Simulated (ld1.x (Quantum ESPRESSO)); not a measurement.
# Au: generating and testing a PAW potential

Aim: build the potential from the settings below, then test how well it stands in for the atom: other configurations, scattering, ghost states and the plane-wave cutoff that it needs.

The numbers are computed with ld1.x (Quantum ESPRESSO) 7.5 (LDA (PZ), scalar-relativistic, spin-unpolarised reference atom).

## (1) Starting point

Typed settings, in words:

```json
{
 "element": "gold (Au, Z = 79)",
 "type": "PAW",
 "frozen core": "[Xe] 4f14",
 "valence charge": "11",
 "reference configuration": "5d10 6s0 6p0 (charge +1)",
 "partial waves": "6s (bound, empty): rcut 2.60, rcutus 2.80 bohr; 6s channel at 0.95 Ry: rcut 2.60, rcutus 2.80 bohr; 6p (bound, empty): rcut 1.65, rcutus 2.30 bohr; 6p channel at 3.7 Ry: rcut 1.65, rcutus 2.30 bohr; 5d (bound): rcut 1.95, rcutus 2.60 bohr; 5d channel at 1.7 Ry: rcut 1.95, rcutus 2.60 bohr",
 "local potential": "all-electron potential smoothed inside 1.85 bohr (lloc = -1)",
 "core correction": "not asked for",
 "augmentation charge": "BESSEL, radius 1.45 bohr"
}
```

The outer shells as boxes (Hund's rule for the drawing; the calculation is spin-unpolarised):

```
[Xe] core
4f [↑↓][↑↓][↑↓][↑↓][↑↓][↑↓][↑↓]
5d [↑↓][↑↓][↑↓][↑↓][↑↓]
6s [  ]
6p [  ][  ][  ]
```

The nodes and maxima of the atom's own shells, from an earlier all-electron run, set the scale for the radii.

All-electron outer shells of the reference configuration (LDA (PZ), scalar-relativistic, ld1.x):

| shell | level (eV) | outermost node (bohr) | outermost maximum (bohr) |
| --- | --- | --- | --- |
| 4f | -90.12 | – | 0.37 |
| 5p | -68.67 | 0.52 | 0.96 |
| 5d | -15.62 | 0.56 | 1.21 |
| 6s | -13.60 | 1.11 | 2.24 |
| 6p | -6.89 | 1.31 | 2.98 |

## (2) Generating the potential

File Au.in:

```
 &input
   title='Au', zed=79., rel=1, dft='PZ', iswitch=3,
   config='[Xe] 4f14 5d10 6s0 6p0',
   nld=3, rlderiv=3.05, eminld=-3.0, emaxld=5.0, deld=0.02
 /
 &inputp
   pseudotype=3, lpaw=.true., tm=.true., lloc=-1, rcloc=1.85,
   nlcc=.false.,
   which_augfun='BESSEL', rmatch_augfun=1.45,
   file_pseudopw='Au.UPF', file_wfcaegen='ae.wfc', file_wfcncgen='nc.wfc', file_beta='beta', file_chi='chi', file_wfcusgen='us.wfc'
 /
6
6S  1  0   0.00   0.00  2.60  2.80  0.0
6S  1  0   0.00   0.95  2.60  2.80  0.0
6P  2  1   0.00   0.00  1.65  2.30  0.0
6P  2  1   0.00   3.70  1.65  2.30  0.0
5D  3  2  10.00   0.00  1.95  2.60  0.0
5D  3  2   0.00   1.70  1.95  2.60  0.0
 &test
   configts(1)='5d10 6s0 6p0'
 /
```

Command:

```console
ld1.x < Au.in > Au.out
```

The output, Au.out (without the banner and most projector matrices):

```text
     Program LD1 v.7.5
     --------------------------- All-electron run ----------------------------

     Au
     scalar relativistic calculation

     atomic number is 79.00
     dft =PZ   lsd =0 sic =0 latt =0  beta=0.20 tr2=1.0E-14
     Exchange-correlation= PZ
                           (   1   1   0   0   0   0   0)
     mesh =1279 r(mesh) = 100.03820 a.u. xmin = -7.00 dx = 0.01250
     1 Ry =  13.60569312 eV, c = 137.03599908

     n l     nl                  e(Ry)          e(Ha)          e(eV)
     1 0     1S 1( 2.00)     -5933.7095     -2966.8547    -80732.2305
     2 0     2S 1( 2.00)     -1047.5413      -523.7706    -14252.5248
     2 1     2P 1( 6.00)      -905.9376      -452.9688    -12325.9094
     3 0     3S 1( 2.00)      -247.7008      -123.8504     -3370.1413
     3 1     3P 1( 6.00)      -206.6399      -103.3199     -2811.4787
     4 0     4S 1( 2.00)       -54.2063       -27.1031      -737.5139
     4 1     4P 1( 6.00)       -40.7398       -20.3699      -554.2931
     3 2     3D 1(10.00)      -162.7333       -81.3667     -2214.0997
     5 0     5S 1( 2.00)        -8.6250        -4.3125      -117.3488
     5 1     5P 1( 6.00)        -5.0474        -2.5237       -68.6729
     4 2     4D 1(10.00)       -24.5782       -12.2891      -334.4034
     4 3     4F 1(14.00)        -6.6237        -3.3119       -90.1206
     5 2     5D 1(10.00)        -1.1481        -0.5740       -15.6201
     6 0     6S 1( 0.00)        -0.9998        -0.4999       -13.6028
     6 1     6P 1( 0.00)        -0.5063        -0.2532        -6.8891

     final scf error:  6.4E-15 reached in  28 iterations

     Etot =  -38002.022189 Ry,  -19001.011095 Ha, -517043.851962 eV

     Ekin =   42520.000340 Ry,   21260.000170 Ha,  578514.076217 eV
     Encl =  -94540.134968 Ry,  -47270.067484 Ha,-1286284.064182 eV
     Eh   =   14721.301803 Ry,    7360.650901 Ha,  200293.514699 eV
     Exc  =    -703.189364 Ry,    -351.594682 Ha,   -9567.378696 eV

     normalization and overlap integrals

     s(1S/1S) =  1.000000  <r> =   0.0169  <r2> =    0.0004  r(max) =   0.0104
     s(2S/2S) =  1.000000  <r> =   0.0712  <r2> =    0.0060  r(max) =   0.0604
     s(2P/2P) =  1.000000  <r> =   0.0643  <r2> =    0.0050  r(max) =   0.0501
     s(3S/3S) =  1.000000  <r> =   0.1840  <r2> =    0.0387  r(max) =   0.1704
     s(3P/3P) =  1.000000  <r> =   0.1852  <r2> =    0.0398  r(max) =   0.1683
     s(4S/4S) =  1.000000  <r> =   0.4073  <r2> =    0.1872  r(max) =   0.3841
     s(4P/4P) =  1.000000  <r> =   0.4339  <r2> =    0.2140  r(max) =   0.4038
     s(3D/3D) =  1.000000  <r> =   0.1677  <r2> =    0.0329  r(max) =   0.1378
     s(5S/5S) =  1.000000  <r> =   0.9261  <r2> =    0.9629  r(max) =   0.8441
     s(5P/5P) =  1.000000  <r> =   1.0724  <r2> =    1.3027  r(max) =   0.9565
     s(4D/4D) =  1.000000  <r> =   0.4586  <r2> =    0.2431  r(max) =   0.4088
     s(4F/4F) =  1.000000  <r> =   0.4987  <r2> =    0.3017  r(max) =   0.3746
     s(5D/5D) =  1.000000  <r> =   1.5769  <r2> =    2.9635  r(max) =   1.2129
     s(6S/6S) =  1.000000  <r> =   2.6140  <r2> =    7.7342  r(max) =   2.2379
     s(6P/6P) =  1.000000  <r> =   3.5560  <r2> =   14.4383  r(max) =   2.9834

     ------------------------ End of All-electron run ------------------------

     --------------------- Generating PAW atomic setup --------------------

      Generating local potential from pseudized AE potential:
      Matching radius rcloc =   1.8500

      Local pseudo, rcloc= 1.832 Estimated cut-off energy=     7.28 Ry

      Computing core charge for PAW:

       r > 1.02 : true rho core
       r < 1.02 : rho core = a sin(br)/r    a=  21.12  b=   2.45

      Integrated core pseudo-charge :  13.52
      Wfc-us  6S rcutus= 2.803  Estimated cut-off energy=     6.14 Ry
      Wfc-us  6S rcutus= 2.803  Estimated cut-off energy=    11.80 Ry
      Wfc-us  6P rcutus= 2.295  Estimated cut-off energy=    13.31 Ry
      Wfc-us  6P rcutus= 2.295  Estimated cut-off energy=    20.79 Ry
      Wfc-us  5D rcutus= 2.600  Estimated cut-off energy=    17.74 Ry
      Wfc-us  5D rcutus= 2.600  Estimated cut-off energy=    16.10 Ry

     Required augmentation: BESSEL   radius:    1.450000
     Suggested rho cutoff for augmentation:  46.38 Ry

     Estimated PAW energy = -753.216223 Ryd

     The PAW screened D coefficients
     3.11938     2.68518     0.00000     0.00000     0.00000     0.00000
     2.68518     2.41236     0.00000     0.00000     0.00000     0.00000
     0.00000     0.00000     0.18533     0.44481     0.00000     0.00000
     0.00000     0.00000     0.44481     1.07396     0.00000     0.00000
     0.00000     0.00000     0.00000     0.00000    -0.93030    -0.12518
     0.00000     0.00000     0.00000     0.00000    -0.12518     0.32877

     The PAW descreened D coefficients (US)
    -1.79001    -1.16818     0.00000     0.00000     0.00000     0.00000
    -1.16818    -0.64845     0.00000     0.00000     0.00000     0.00000
     0.00000     0.00000     0.38758     0.47652     0.00000     0.00000
     0.00000     0.00000     0.47652     0.62725     0.00000     0.00000
     0.00000     0.00000     0.00000     0.00000     6.86624     4.00056
     0.00000     0.00000     0.00000     0.00000     4.00056     1.72030

     ------------------- End of pseudopotential generation -------------------

     [... the all-electron block is printed once more ...]


     Computing logarithmic derivative in   3.03989
     Computing logarithmic derivative in   3.03989
     Computing the partial wave expansion
     R is outside the sphere for l=    0 j= 0.00
     R is outside the sphere for l=    0 j= 0.00
     R is outside the sphere for l=    1 j= 0.00
     R is outside the sphere for l=    1 j= 0.00
     R is outside the sphere for l=    2 j= 0.00
     R is outside the sphere for l=    2 j= 0.00

     ---------------------- Testing the pseudopotential ----------------------

     Au
     scalar relativistic calculation

     atomic number is 79.00   valence charge is 11.00
     dft = SLA  PZ   NOGX NOGC   lsd =0 sic =0 latt =0  beta=0.20 tr2=1.0E-14
     mesh =1279 r(mesh) = 100.03820 xmin = -7.00 dx = 0.01250

     n l     nl             e AE (Ry)        e PS (Ry)    De AE-PS (Ry)
     3 2     5D   1(10.00)       -1.14806       -1.14806        0.00000
     1 0     6S   1( 0.00)       -0.99979       -0.99979        0.00000
     2 1     6P   1( 0.00)       -0.50634       -0.50634        0.00000

     eps = 2.0E-15  iter =  3

     Etot =  -38002.022189 Ry,  -19001.011095 Ha, -517043.851962 eV
     Etotps =  -753.216218 Ry,    -376.608109 Ha,  -10248.028714 eV

     Ekin =     162.007171 Ry,      81.003585 Ha,    2204.219849 eV
     Encl =    -269.714032 Ry,    -134.857016 Ha,   -3669.646354 eV
     Ehrt =      57.679936 Ry,      28.839968 Ha,     784.775513 eV
     Ecxc =    -703.189292 Ry,    -351.594646 Ha,   -9567.377721 eV

     ---------------------- End of pseudopotential test ----------------------
```

It took 2.4 s on 1 thread, shared host. This counts the later configuration tests of the new file too.

Partial waves on a coarse radial grid (AE all-electron, PS pseudo):

```csv
r (bohr),6s AE,6s PS,5d AE,5d PS
0.140,-0.1510,0.0922,0.2213,0.0014
0.280,0.1896,0.1827,-0.3355,0.0108
0.420,0.0961,0.2699,-0.3493,0.0346
0.560,-0.1899,0.3524,-0.0005,0.0770
0.700,-0.3319,0.4289,0.3688,0.1382
0.840,-0.3003,0.4982,0.6362,0.2154
0.980,-0.1629,0.5595,0.7917,0.3024
1.120,0.0152,0.6121,0.8596,0.3912
1.260,0.1926,0.6558,0.8687,0.4729
1.400,0.3482,0.6904,0.8415,0.5396
1.540,0.4743,0.7161,0.7939,0.5852
1.680,0.5699,0.7331,0.7362,0.6067
1.820,0.6373,0.7421,0.6746,0.6042
1.960,0.6805,0.7436,0.6131,0.5810
2.100,0.7034,0.7384,0.5539,0.5427
2.240,0.7099,0.7271,0.4980,0.4956
2.380,0.7035,0.7104,0.4462,0.4461
2.520,0.6870,0.6890,0.3986,0.3986
2.660,0.6631,0.6633,0.3552,0.3552
2.800,0.6338,0.6338,0.3159,0.3159
2.940,0.6008,0.6008,0.2805,0.2805
3.080,0.5656,0.5656,0.2486,0.2486
3.220,0.5292,0.5292,0.2200,0.2200
3.360,0.4926,0.4926,0.1945,0.1945
3.500,0.4564,0.4564,0.1717,0.1717
3.640,0.4211,0.4211,0.1515,0.1515
```

(Continued in part 2 of 2.)
